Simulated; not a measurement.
# AlBrFH: energies of removing a hydrogen, by script

Aim: energies of removing a hydrogen, for AlBrFH, run from a script. SMILES: [F][AlH][Br].

Computed with an electronic-structure code through its Python package. Level of theory: MP2/def2-TZVP.

## (1) The structure

Bond lengths: F1–Al2 1.854 Å, Al2–Br3 2.401 Å, Al2–H4 1.638 Å. Angles: F1–Al2–Br3 120.4°, F1–Al2–H4 118.1°, Br3–Al2–H4 121.4°.

The script reads albrfh.xyz:

```xyz
4

F     0.89920   -0.87330    1.43210
Al    0.10960    0.09670    0.06350
Br   -1.69200   -0.84780   -1.21120
H     0.73860    1.56410   -0.30470
```

## (2) Script

Input file albrfh.py:

```python
"""X-H bond energies of AlBrFH without relaxation."""

import dft as az


def single_point(molecule, charge=0, unpaired=0):
    calc = molecule.calculation().basis(gaussian="def2-TZVP").correlation("MP2")
    if charge:
        calc = calc.charge(charge)
    if unpaired:
        calc = calc.spin("collinear", total=unpaired)
    report = calc.run(threads=1, backend="cpu").report
    if report["published_state_doubts"]:
        print("  doubts:", report["published_state_doubts"])
    return report["free_energy_ev"]

def without(molecule, index):
    rest = az.Crystal.molecule()
    for i, site in enumerate(molecule.cartesian_sites):
        if i != index:
            rest = rest.atom(site.symbol, site.position_ang)
    return rest

system = az.Crystal.molecule_from_extxyz("albrfh.xyz")

whole = single_point(system, 0)
hydrogen = single_point(az.Crystal.molecule().atom("H", (0, 0, 0)), 0, 1)
print(f"E(molecule) = {whole:.5f} eV, E(H) = {hydrogen:.5f} eV")
for index in [3]:
    radical = single_point(without(system, index), 0, 1)
    print(f"H{index}: homolysis {96.485332 * (radical + hydrogen - whole):.1f} kJ/mol")
```

## (3) Running it

Started as:

```sh
$ python albrfh.py
```

The log of the run:

```text
E(molecule) = -79324.65959 eV, E(H) = -13.60052 eV
H3: homolysis 326.3 kJ/mol
```

It took 11 s on 1 thread of Intel Xeon Platinum 8259CL at 2.50GHz (Skylake/Cascade Lake), shared host; peak memory 0.31 GiB.

## (4) What the script built

Run 3 starts from these 3 atoms:

```xyz
3

F     0.899   -0.873    1.432
Al    0.110    0.097    0.064
Br   -1.692   -0.848   -1.211
```

## (5) Run by run

One row for each of the 3 runs:

```
run  system  unpaired or total moment  energy (eV)  <S²>  iterations in all  CPU time (s)
  1  AlBrFH                   not set  -79324.6596  0.00                 16           4.2
  2       H                         1     -13.6005  0.75                 10          0.03
  3   AlBrF                         1  -79307.6773  0.76                 15           6.1
```

Totals carry meaning only in balanced differences at one level of theory.

## (6) Outcome

| quantity | value |
| --- | --- |
| weakest bond to hydrogen among those tried (homolysis) | H3 (counted from 0), 326.3 kJ/mol |
| runs compared | 3 |

**Reading.** Atoms are numbered as in the script, from 0. The fragments aren't relaxed and zero-point energy is left out, so these aren't bond dissociation enthalpies. All 3 runs converged (10 to 16 cycles). Reading the output:
- The geometry is a force-field or estimated start, not a minimum of this method, and the basis set is short of its limit. All parts are taken at fixed geometry, without zero-point energy.
- The spin-orbit lowering of heavy atoms is left out.
